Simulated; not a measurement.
# AcSi (CrB type): the equilibrium volume, part 2 of 2

Aim: the volume at which the pressure of AcSi (CrB type) vanishes. This structure was made by substitution into a known type, so it needn't be the compound's stable form.

DFT PBEsol, scalar-relativistic, plane waves, PAW. Earlier steps stand in the parts before.

## 5. Stepping to 28.629 Å³/atom, shape and atoms relaxed (PBEsol, 4×4×4 mesh)

File input.yaml:

```yaml
crystal:
  lattice:
    - [2.3182141518, -5.9057020873, 0.0]
    - [2.3182141518, 5.9057020873, 0.0]
    - [0.0, 0.0, 4.1823303903]
  atoms:
    - { symbol: Ac, position: [0.8614718347, 0.1385281653, 0.25] }
    - { symbol: Ac, position: [0.1385281653, 0.8614718347, 0.75] }
    - { symbol: Si, position: [0.5601490443, 0.4398509557, 0.25] }
    - { symbol: Si, position: [0.4398509557, 0.5601490443, 0.75] }
basis:
  ecutwfc: 600
  ecutrho_ratio: 5
kpoints:
  mp_grid: { grid: [4, 4, 4] }
hamiltonian:
  xc: pbesol
scf:
  occupations: { method: gaussian, width: 0.05 }
output:
  forces: true
  stress: true
  eigenvalues: true
relax:
  f_tol: 0.04
  max_steps: 40
  cell: { stress_tol: 0.4, fix: [volume] }
```

The log of the run:

```text
Warning: RAYON_NUM_THREADS=4 ignored (pool sized by the plan → 4); use --threads N
[... 7 set-up lines as earlier in the session ...]
Crystal: 4 atoms, lattice volume = 114.518 Å³
Basis set: ecut = 600 eV, 3807 PW (Γ), exchange–correlation on 120×120×80 points (8 copies of the dense FFT grid, shifted against one another)
Bands: 30, of which v1, the nominal top of the filled ones, is band 25 counted from 1 (24 counted from 0)
[... 2 set-up lines as earlier in the session ...]
k-points: 21 of 64
[... 10 set-up lines as earlier in the session ...]
SCF iter   1: F=—  HF=-32962.414460 eV  |F-HF|=—  |Δ(HF+E_count)|=         —  Δρ=1.76e-2  dr2=4.95e-1  ethr=3.10e-3  ⟨swp⟩=9.8  Hψ=3231  notcnv=0
preconditioner: auto → Resta (q_TF=auto, 2.376 Å⁻¹)  ε∞=3.9  [insulator: Δε(μ)=0.116 eV  Ē_g=10.389 eV  σ=0.050 eV  W_gap=0.51  n_scr=26 (ndim 8)  ℏωp=17.7 eV  f_vac=0.000  D(μ)=4.19/eV (n_scr^D=26)  ε∞_Penn≈3.9]
SCF iter   2: F=—  HF=-32962.319767 eV  |F-HF|=—  |Δ(HF+E_count)|=   9.47e-2  Δρ=1.02e-2  dr2=1.34e-1  ethr=9.89e-4  ⟨swp⟩=2.1  Hψ=885  notcnv=0  defer=16
SCF iter   3: F=—  HF=-32962.288731 eV  |F-HF|=—  |Δ(HF+E_count)|=   3.10e-2  Δρ=1.60e-3  dr2=3.11e-3  ethr=2.67e-4  ⟨swp⟩=2.2  Hψ=854  notcnv=0  defer=17
SCF iter   4: F=—  HF=-32962.288473 eV  |F-HF|=—  |Δ(HF+E_count)|=   2.58e-4  Δρ=3.43e-4  dr2=1.98e-4  ethr=6.23e-6  ⟨swp⟩=2.9  Hψ=1112  notcnv=0  defer=17
SCF iter   5: F=—  HF=-32962.288446 eV  |F-HF|=—  |Δ(HF+E_count)|=   2.66e-5  Δρ=7.36e-5  dr2=7.44e-6  ethr=3.96e-7  ⟨swp⟩=2.0  Hψ=1108  notcnv=0  defer=17
SCF iter   6: F=—  HF=-32962.288554 eV  |F-HF|=—  |Δ(HF+E_count)|=   1.08e-4  Δρ=1.44e-5  dr2=1.99e-7  ethr=1.49e-8  ⟨swp⟩=2.7  Hψ=972  notcnv=0  defer=17
SCF iter   7: F=-32962.288554 eV  HF=-32962.288554 eV  |F-HF|=7.20e-10  |Δ(HF+E_count)|=   3.50e-8  Δρ=2.93e-6  dr2=7.92e-9  ethr=2.00e-10  ⟨swp⟩=10.4  Hψ=3413  notcnv=0
SCF 1 converged in 7 iterations: F = -32962.288554 eV  dr2 = 7.92e-9
relax step   1: F+E_penalty+E_count = -32962.28855401 eV  Δ(F+E_penalty+E_count) = +0.000e0 eV  max|allowed force component| = 1.802e-1 eV/Å  Δτ_max = 0.0000 Å  P = -1.773 GPa  Ω = 114.518 Å³  fix = [volume]  reactions: volume -1.773 GPa  (7 SCF iters, dr2 threshold 1.00e-7 eV, accepted)
[... 13 lines left out ...]
relax step   2: F+E_penalty+E_count = -32962.29202503 eV  Δ(F+E_penalty+E_count) = -3.471e-3 eV  max|allowed force component| = 1.409e-1 eV/Å  Δτ_max = 0.0450 Å  P = -2.221 GPa  Ω = 114.518 Å³  energy of the carried Pulay correction = -5.003e-19 eV  fix = [volume]  reactions: volume -2.221 GPa  (6 SCF iters, dr2 threshold 4.00e-7 eV, accepted)
[... 8 lines left out ...]
relax step   3: F+E_penalty+E_count = -32962.29579441 eV  Δ(F+E_penalty+E_count) = -3.769e-3 eV  max|allowed force component| = 1.618e-2 eV/Å  Δτ_max = 0.0171 Å  P = -2.121 GPa  Ω = 114.518 Å³  energy of the carried Pulay correction = -5.003e-19 eV  fix = [volume]  reactions: volume -2.121 GPa  (5 SCF iters, dr2 threshold 4.00e-7 eV, accepted)
[... 7 lines left out ...]
relax step   4: F+E_penalty+E_count = -32962.29579628 eV  Δ(F+E_penalty+E_count) = -1.873e-6 eV  max|allowed force component| = 1.617e-2 eV/Å  Δτ_max = 0.0000 Å  P = -2.121 GPa  Ω = 114.518 Å³  fix = [volume]  reactions: volume -2.121 GPa  stress off target by 1.14e-1 GPa on what of the cell is left free  SCF on the basis re-selected at this cell (its energy is not comparable with the rows above)  (3 SCF iters)
basis re-selected at this cell: Δ(F+E_penalty+E_count) = -1.873e-6 eV, ΔP = +0.000 GPa vs the last step (what re-selecting the basis moved, of the pressure what is left beyond the Pulay correction that the steps carried, after the strain that the cell walked since its last selection, with what the two solves' SCF thresholds leave and, on support functions, any second-order correction that the steps lacked; it is no measure of the basis error at this ecutwfc). This SCF's stress stands 1.14e-1 GPa from its target on what of the cell is left free (relax.cell.stress_tol is 4.00e-1 GPa) and its largest allowed force component is 1.62e-2 eV/Å (relax.f_tol is 4.00e-2 eV/Å): within both
SCF converged after 3 iterations
Free energy (F): -32962.295796 eV
Harris-Foulkes:  -32962.295796 eV  (|F-HF|=8.29e-10)
Internal energy: -32962.292904 eV  (E = F + TS)
E sigma→0 (E₀):  -32962.294350 eV
Entropy (-TS):   -0.002892 eV (-0.723 meV/atom)
Fermi energy:    12.183516 eV
--- Per-component energies (eV) ---
  E_band       = -1238.468553
  E_kinetic    = 872.683071
  E_local      = -6986.079344  (includes V_loc(G=0)·N_el)
  E_nonlocal   = 1319.083234
  E_hartree    = 2488.307290
  E_xc         = -1337.100670
  E_vxc        = -541.603594  (∫ρ·V_xc dr)
  E_paw        = -23955.538393  (= ΣΔE_a)
  E_vpaw       = -879.167826  (= ΣTr[D̂ρ^β])
  E_aug_tail   = 0.001332  (compensation charges beyond the density's cutoff)
  E_ewald      = -5364.188164
  E_core_change = 0.538739  (= ΣΔE_core)
  E_smearing   = -0.002892  (= −TS)
  E_closure    = -0.000000  (closes the sum)
  Σ components = -32962.295796   (vs F -32962.295796, Δ=0.00e0)
--- Forces (eV/Å), atoms counted from 1 ---
  atom   1  Ac    -0.00000000    -0.01307921     0.00000000
  atom   2  Ac     0.00000000     0.01307921     0.00000000
  atom   3  Si     0.00000000    -0.01616596     0.00000000
  atom   4  Si    -0.00000000     0.01616596     0.00000000
  max |Σ_I F_I| component: 0.00e0 eV/Å
--- Stress (GPa, compression-positive) ---
       -2.083998      -0.000000       0.000000
       -0.000000      -2.235454       0.000000
        0.000000       0.000000      -2.044482
  P = ⅓ Tr σ = -2.1213 GPa (-21.213 kbar)
--- Band table (eV; the first three rows and the last of 21) ---
  k-point 0: bands = ["-61.9637", "-61.9636", "-61.9616", "-61.9615", "-61.9529", "-61.9527", "-61.9527", "-61.9525", "-61.9480", "-61.9480", "-22.8781", "-22.7832", "-3.2486", "-2.6980", "-2.5996", "-2.5148", "-2.1971", "-2.1606", "2.6321", "6.6191", "9.9572", "10.0826", "10.1244", "10.7231", "12.9938", "13.0423", "13.6520", "13.8760", "14.3340", "14.7581"]
[... 3 lines left out ...]
--- Relaxed structure (3 steps of the walk, 3 accepted, 1 SCFs on fresh bases) ---
  F+E_penalty+E_count = -32962.29579628 eV   max|allowed force component| = 1.617e-2 eV/Å   (the final SCF, on the basis selected at the relaxed cell)
  cell:  # Å, volume = 114.5179 Å³
    - [2.3302948749451673, -5.863646512725871, 0.0]
    - [2.3302948749451673, 5.863646512725871, 0.0]
    - [0.0, 0.0, 4.190489573412887]
  atoms:
    - { symbol: Ac, position: [0.859110615296476, 0.1408893847035239, 0.25] }
    - { symbol: Ac, position: [0.1408893847035239, 0.859110615296476, 0.7500000000000001] }
    - { symbol: Si, position: [0.5610296386307854, 0.4389703613692147, 0.25] }
    - { symbol: Si, position: [0.4389703613692147, 0.5610296386307854, 0.7500000000000001] }
```

It took 18 s on 4 threads of an x86-64 CPU, shared host; peak memory 0.79 GiB.

Step by step:

```csv
step,energy from step 1 (meV/atom),largest force component (eV/Å),pressure (GPa),volume (Å³/atom)
1,0.0,0.180,-1.77,28.629
2,-0.9,0.141,-2.22,28.629
3,-1.8,0.016,-2.12,28.629
4,-1.8,0.016,-2.12,28.629
```

Step 1 is the start. Step 4 repeats the geometry before it on a plane-wave basis chosen anew for the final cell, which leaves the energy as it was.

This gives: volume 28.629 Å³/atom, pressure -2.12 GPa, a metal on this mesh.

## 6. Stepping to 27.563 Å³/atom, shape and atoms relaxed (PBEsol, 4×4×4 mesh)

File input.yaml:

```yaml
crystal:
  lattice:
    - [2.3009884324, -5.789903648, 0.0]
    - [2.3009884324, 5.789903648, 0.0]
    - [0.0, 0.0, 4.1377888001]
  atoms:
    - { symbol: Ac, position: [0.8591106153, 0.1408893847, 0.25] }
    - { symbol: Ac, position: [0.1408893847, 0.8591106153, 0.75] }
    - { symbol: Si, position: [0.5610296386, 0.4389703614, 0.25] }
    - { symbol: Si, position: [0.4389703614, 0.5610296386, 0.75] }
basis:
  ecutwfc: 600
  ecutrho_ratio: 5
kpoints:
  mp_grid: { grid: [4, 4, 4] }
hamiltonian:
  xc: pbesol
scf:
  occupations: { method: gaussian, width: 0.05 }
output:
  forces: true
  stress: true
  eigenvalues: true
relax:
  f_tol: 0.04
  max_steps: 40
  cell: { stress_tol: 0.4, fix: [volume] }
```

The log of the run (excerpt; [...] marks lines left out):

```text
Warning: RAYON_NUM_THREADS=4 ignored (pool sized by the plan → 4); use --threads N
[...]
[... 4 set-up lines as earlier in the session ...]
[...]
Crystal: 4 atoms, lattice volume = 110.251 Å³
Basis set: ecut = 600 eV, 3679 PW (Γ), exchange–correlation on 120×120×80 points (8 copies of the dense FFT grid, shifted against one another)
Bands: 30, of which v1, the nominal top of the filled ones, is band 25 counted from 1 (24 counted from 0)
[... 1 set-up line as earlier in the session ...]
Space group: Cmcm (ITA 63), of the structure as read, at distance tolerance 4.8e-5 Å
k-points: 21 of 64
[...]
SCF iter   1: F=—  HF=-32962.431107 eV  |F-HF|=—  |Δ(HF+E_count)|=         —  Δρ=1.78e-2  dr2=4.09e-1  ethr=3.10e-3  ⟨swp⟩=9.7  Hψ=3217  notcnv=0
[...]
  atom   4  Si     0.00000000     0.00531311     0.00000000
[...]
--- Stress (GPa, compression-positive) ---
        0.056480       0.000000       0.000000
        0.000000      -0.001452       0.000000
        0.000000       0.000000       0.079777
  P = ⅓ Tr σ = 0.0449 GPa (0.449 kbar)
--- Band table (eV; the first three rows and the last of 21) ---
[...]
--- Relaxed structure (3 steps of the walk, 3 accepted, 1 SCFs on fresh bases) ---
  F+E_penalty+E_count = -32962.32462260 eV   max|allowed force component| = 5.492e-3 eV/Å   (the final SCF, on the basis selected at the relaxed cell)
  cell:  # Å, volume = 110.2514 Å³
    - [2.30712262666213, -5.769808546868568, 0.0]
    - [2.30712262666213, 5.769808546868568, 0.0]
    - [0.0, 0.0, 4.141160000475984]
  atoms:
    - { symbol: Ac, position: [0.8579696083998442, 0.14203039160015585, 0.25] }
    - { symbol: Ac, position: [0.14203039160015585, 0.8579696083998442, 0.7499999999999999] }
    - { symbol: Si, position: [0.5616690377915893, 0.4383309622084107, 0.25] }
    - { symbol: Si, position: [0.4383309622084107, 0.5616690377915893, 0.7499999999999999] }
```

Run time: 16 s. Hardware: 4 threads of an x86-64 CPU, shared host; peak memory 0.78 GiB.

Relaxation path:

```csv
step,energy from step 1 (meV/atom),largest force component (eV/Å),pressure (GPa),volume (Å³/atom)
1,0.0,0.106,0.21,27.563
2,-0.2,0.103,-0.04,27.563
3,-0.6,0.005,0.04,27.563
4,-0.6,0.005,0.04,27.563
```

Step 1 is the start. Step 4 repeats the geometry before it on a plane-wave basis chosen anew for the final cell, which leaves the energy as it was. The run keeps the 8 symmetry operations that it found, so it can't reach a distortion that breaks them.

In short: volume 27.563 Å³/atom, pressure 0.04 GPa, no gap.

## 7. The same volume on a finer mesh, shape and atoms relaxed

File input.yaml:

```yaml
crystal:
  lattice:
    - [2.3071226267, -5.7698085469, 0.0]
    - [2.3071226267, 5.7698085469, 0.0]
    - [0.0, 0.0, 4.1411600005]
  atoms:
    - { symbol: Ac, position: [0.8579696084, 0.1420303916, 0.25] }
    - { symbol: Ac, position: [0.1420303916, 0.8579696084, 0.75] }
    - { symbol: Si, position: [0.5616690378, 0.4383309622, 0.25] }
    - { symbol: Si, position: [0.4383309622, 0.5616690378, 0.75] }
basis:
  ecutwfc: 600
  ecutrho_ratio: 5
kpoints:
  mp_grid: { grid: [8, 8, 8] }
hamiltonian:
  xc: pbesol
scf:
  occupations: { method: gaussian, width: 0.05 }
output:
  forces: true
  stress: true
  eigenvalues: true
relax:
  f_tol: 0.01
  max_steps: 40
  cell: { stress_tol: 0.1, fix: [volume] }
```

The log of the run (excerpt; [...] marks lines left out):

```text
Warning: RAYON_NUM_THREADS=4 ignored (pool sized by the plan → 4); use --threads N
[...]
[... 4 set-up lines as earlier in the session ...]
[...]
Crystal: 4 atoms, lattice volume = 110.251 Å³
Basis set: ecut = 600 eV, 3679 PW (Γ), exchange–correlation on 120×120×80 points (8 copies of the dense FFT grid, shifted against one another)
Bands: 30, of which v1, the nominal top of the filled ones, is band 25 counted from 1 (24 counted from 0)
[... 2 set-up lines as earlier in the session ...]
k-points: 105 of 512
[...]
SCF iter   1: F=—  HF=-32962.330625 eV  |F-HF|=—  |Δ(HF+E_count)|=         —  Δρ=1.80e-2  dr2=3.79e-1  ethr=3.10e-3  ⟨swp⟩=9.7  Hψ=16241  notcnv=0
[...]
--- Stress (GPa, compression-positive) ---
       -0.407684      -0.000000       0.000000
       -0.000000      -0.416958       0.000000
        0.000000       0.000000      -0.415981
  P = ⅓ Tr σ = -0.4135 GPa (-4.135 kbar)
--- Band table (eV; the first three rows and the last of 105) ---
[...]
--- Relaxed structure (4 steps of the walk, 4 accepted, 1 SCFs on fresh bases) ---
  F+E_penalty+E_count = -32962.24981500 eV   max|allowed force component| = 4.998e-3 eV/Å   (the final SCF, on the basis selected at the relaxed cell)
  cell:  # Å, volume = 110.2514 Å³
    - [2.3438631072780707, -5.802673467009151, 5.060962372270681e-18]
    - [2.3438631072780707, 5.802673467009151, -5.060962372270682e-18]
    - [-1.6632893255250043e-33, -3.6324004115081734e-18, 4.053159702844776]
  atoms:
    - { symbol: Ac, position: [0.8576439495439604, 0.1423560504560395, 0.24999999999999997] }
    - { symbol: Ac, position: [0.1423560504560395, 0.8576439495439604, 0.75] }
    - { symbol: Si, position: [0.5641955097527954, 0.43580449024720447, 0.24999999999999997] }
    - { symbol: Si, position: [0.43580449024720447, 0.5641955097527954, 0.75] }
```

Wall time 66 s (4 threads of an x86-64 CPU, shared host); peak memory 1.1 GiB.

Relaxation path:

```csv
step,energy from step 1 (meV/atom),largest force component (eV/Å),pressure (GPa),volume (Å³/atom)
1,0.0,0.193,-0.26,27.563
2,-5.5,0.034,-0.42,27.563
3,-5.7,0.012,-0.40,27.563
4,-5.8,0.005,-0.41,27.563
5,-5.8,0.005,-0.41,27.563
```

Step 1 is the start. Step 5 repeats the geometry before it on a plane-wave basis chosen anew for the final cell, which leaves the energy as it was.

This gives: volume 27.563 Å³/atom, pressure -0.41 GPa, a metal on this mesh.

## 8. Volume 27.453 Å³/atom, shape and atoms relaxed

File input.yaml:

```yaml
crystal:
  lattice:
    - [2.3407337803, -5.7949262302, 0.0]
    - [2.3407337803, 5.7949262302, 0.0]
    - [0.0, 0.0, 4.0477482682]
  atoms:
    - { symbol: Ac, position: [0.8576439495, 0.1423560505, 0.25] }
    - { symbol: Ac, position: [0.1423560505, 0.8576439495, 0.75] }
    - { symbol: Si, position: [0.5641955098, 0.4358044902, 0.25] }
    - { symbol: Si, position: [0.4358044902, 0.5641955098, 0.75] }
basis:
  ecutwfc: 600
  ecutrho_ratio: 5
kpoints:
  mp_grid: { grid: [8, 8, 8] }
hamiltonian:
  xc: pbesol
scf:
  occupations: { method: gaussian, width: 0.05 }
output:
  forces: true
  stress: true
  eigenvalues: true
relax:
  f_tol: 0.01
  max_steps: 40
  cell: { stress_tol: 0.1, fix: [volume] }
```

The log of the run (excerpt; [...] marks lines left out):

```text
Warning: RAYON_NUM_THREADS=4 ignored (pool sized by the plan → 4); use --threads N
[...]
[... 4 set-up lines as earlier in the session ...]
[...]
Crystal: 4 atoms, lattice volume = 109.810 Å³
Basis set: ecut = 600 eV, 3679 PW (Γ), exchange–correlation on 120×120×80 points (8 copies of the dense FFT grid, shifted against one another)
Bands: 30, of which v1, the nominal top of the filled ones, is band 25 counted from 1 (24 counted from 0)
[... 2 set-up lines as earlier in the session ...]
k-points: 105 of 512
[...]
SCF iter   1: F=—  HF=-32962.360700 eV  |F-HF|=—  |Δ(HF+E_count)|=         —  Δρ=1.83e-2  dr2=3.89e-1  ethr=3.10e-3  ⟨swp⟩=9.8  Hψ=16345  notcnv=0
[...]
  atom   2  Ac     0.00000000    -0.00972340     0.00000000
  atom   3  Si     0.00000000    -0.00766947     0.00000000
  atom   4  Si     0.00000000     0.00766947     0.00000000
[...]
--- Stress (GPa, compression-positive) ---
       -0.139635       0.000000       0.000000
        0.000000      -0.171618       0.000000
        0.000000       0.000000      -0.158967
  P = ⅓ Tr σ = -0.1567 GPa (-1.567 kbar)
--- Band table (eV; the first three rows and the last of 105) ---
[...]
--- Relaxed structure (1 steps of the walk, 1 accepted, 1 SCFs on fresh bases) ---
  F+E_penalty+E_count = -32962.25060095 eV   max|allowed force component| = 9.723e-3 eV/Å   (the final SCF, on the basis selected at the relaxed cell)
  cell:  # Å, volume = 109.8104 Å³
    - [2.3407337803, -5.7949262302, 0.0]
    - [2.3407337803, 5.7949262302, 0.0]
    - [0.0, 0.0, 4.0477482682]
  atoms:
    - { symbol: Ac, position: [0.8576439495, 0.1423560505, 0.25] }
    - { symbol: Ac, position: [0.1423560505, 0.8576439495, 0.75] }
    - { symbol: Si, position: [0.5641955098, 0.4358044902, 0.25] }
    - { symbol: Si, position: [0.4358044902, 0.5641955098, 0.75] }
```

Wall time 27 s (4 threads of an x86-64 CPU, shared host); peak memory 1 GiB.

Step by step:

```csv
step,energy from step 1 (meV/atom),largest force component (eV/Å),pressure (GPa),volume (Å³/atom)
1,0.0,0.010,-0.16,27.453
2,0.0,0.010,-0.16,27.453
```

Step 1 is the start. Step 2 repeats the geometry before it on a plane-wave basis chosen anew for the final cell, which leaves the energy as it was. The run keeps the 8 symmetry operations that it found, so it can't reach a distortion that breaks them.

In short: volume 27.453 Å³/atom, pressure -0.16 GPa, a metal on this mesh.

## 9. Volume 27.386 Å³/atom, shape and atoms relaxed

Edit input.yaml of step 8 so:

```diff
@@ -2,5 +2,5 @@
   lattice:
-    - [2.3407337803, -5.7949262302, 0.0]
-    - [2.3407337803, 5.7949262302, 0.0]
-    - [0.0, 0.0, 4.0477482682]
+    - [2.3388531625, -5.7902704074, 0.0]
+    - [2.3388531625, 5.7902704074, 0.0]
+    - [0.0, 0.0, 4.0444961822]
   atoms:
```

The log of the run (excerpt; [...] marks lines left out):

```text
Warning: RAYON_NUM_THREADS=4 ignored (pool sized by the plan → 4); use --threads N
[...]
[... 4 set-up lines as earlier in the session ...]
[...]
Crystal: 4 atoms, lattice volume = 109.546 Å³
Basis set: ecut = 600 eV, 3667 PW (Γ), exchange–correlation on 120×120×80 points (8 copies of the dense FFT grid, shifted against one another)
Bands: 30, of which v1, the nominal top of the filled ones, is band 25 counted from 1 (24 counted from 0)
[... 2 set-up lines as earlier in the session ...]
k-points: 105 of 512
[...]
SCF iter   1: F=—  HF=-32962.361070 eV  |F-HF|=—  |Δ(HF+E_count)|=         —  Δρ=1.83e-2  dr2=3.89e-1  ethr=3.10e-3  ⟨swp⟩=9.8  Hψ=16362  notcnv=0
[...]
       -0.016022      -0.000000       0.000000
       -0.000000      -0.030144       0.000000
        0.000000       0.000000      -0.016389
  P = ⅓ Tr σ = -0.0209 GPa (-0.209 kbar)
--- Band table (eV; the first three rows and the last of 105) ---
[...]
--- Relaxed structure (3 steps of the walk, 3 accepted, 1 SCFs on fresh bases) ---
  F+E_penalty+E_count = -32962.25078186 eV   max|allowed force component| = 1.249e-3 eV/Å   (the final SCF, on the basis selected at the relaxed cell)
  cell:  # Å, volume = 109.5459 Å³
    - [2.339792219005319, -5.788698355022467, -3.525481748275096e-20]
    - [2.339792219005319, 5.788698355022467, -3.525481748275096e-20]
    - [-6.09649109227241e-20, 0.0, 4.043970890555782]
  atoms:
    - { symbol: Ac, position: [0.8574623032861927, 0.14253769671380712, 0.24999999999999997] }
    - { symbol: Ac, position: [0.14253769671380712, 0.8574623032861927, 0.7499999999999998] }
    - { symbol: Si, position: [0.5642849501050308, 0.43571504989496923, 0.24999999999999997] }
    - { symbol: Si, position: [0.43571504989496923, 0.5642849501050308, 0.7499999999999998] }
```

It took 49 s on 4 threads of an x86-64 CPU, shared host; peak memory 1.1 GiB.

The steps of the relaxation:

```csv
step,energy from step 1 (meV/atom),largest force component (eV/Å),pressure (GPa),volume (Å³/atom)
1,0.0,0.016,0.00,27.386
2,0.0,0.014,-0.03,27.386
3,0.0,0.001,-0.02,27.386
4,0.0,0.001,-0.02,27.386
```

Step 1 is the start. Step 4 repeats the geometry before it on a plane-wave basis chosen anew for the final cell, which leaves the energy as it was. The run keeps the 8 symmetry operations that it found, so it can't reach a distortion that breaks them.

In short: volume 27.386 Å³/atom, pressure -0.02 GPa, a metal on this mesh.

## 10. The volume search in one table

```csv
step,level,mesh,relaxed,volume (Å³/atom),pressure (GPa)
2,PBEsol,4×4×4,nothing,31.406,-6.50
3,PBEsol,4×4×4,"shape, atoms",31.406,-6.07
4,PBEsol,4×4×4,"shape, atoms",30.136,-4.47
5,PBEsol,4×4×4,"shape, atoms",28.629,-2.12
6,PBEsol,4×4×4,"shape, atoms",27.563,0.04
7,PBEsol,8×8×8,"shape, atoms",27.563,-0.41
8,PBEsol,8×8×8,"shape, atoms",27.453,-0.16
9,PBEsol,8×8×8,"shape, atoms",27.386,-0.02
```

How the cell compares, before and after:

| cell as typed | before | after | change |
| --- | --- | --- | --- |
| a (Å) | 6.480 | 6.244 | -3.6 % |
| b (Å) | 6.480 | 6.244 | -3.6 % |
| c (Å) | 4.520 | 4.044 | -10.5 % |
| γ (°) | 138.54 | 135.98 | -2.56° |
| volume (Å³/atom) | 31.406 | 27.386 | -12.8 % |
| shortest distance (Å) | 2.741 | 2.511 | -8.4 % |
| space group | Cmcm | Cmcm | same |

## 11. Summary of results

The summary covers parts 1 to 2. Changes of volume or cell count from the first structure of part 1.

```
         quantity                                                                       value
           volume                                                              27.386 Å³/atom
         pressure                                                                   -0.02 GPa
conventional cell  a = 4.680 Å, b = 11.577 Å, c = 4.044 Å, α = 90.00°, β = 90.00°, γ = 90.00°
  gap on the mesh                                                                none (metal)
```

What this shows: From the first run shown, the volume went from 31.41 to 27.39 Å³/atom (-12.8 %) in 8 runs, where the pressure is zero within 0.02 GPa. Relaxing shape and atoms at fixed volume gained 45 meV/atom in step 3. Spin–orbit coupling is left out, though the cell holds Ac; in elements this heavy it can shift levels and gaps by tenths of an eV.
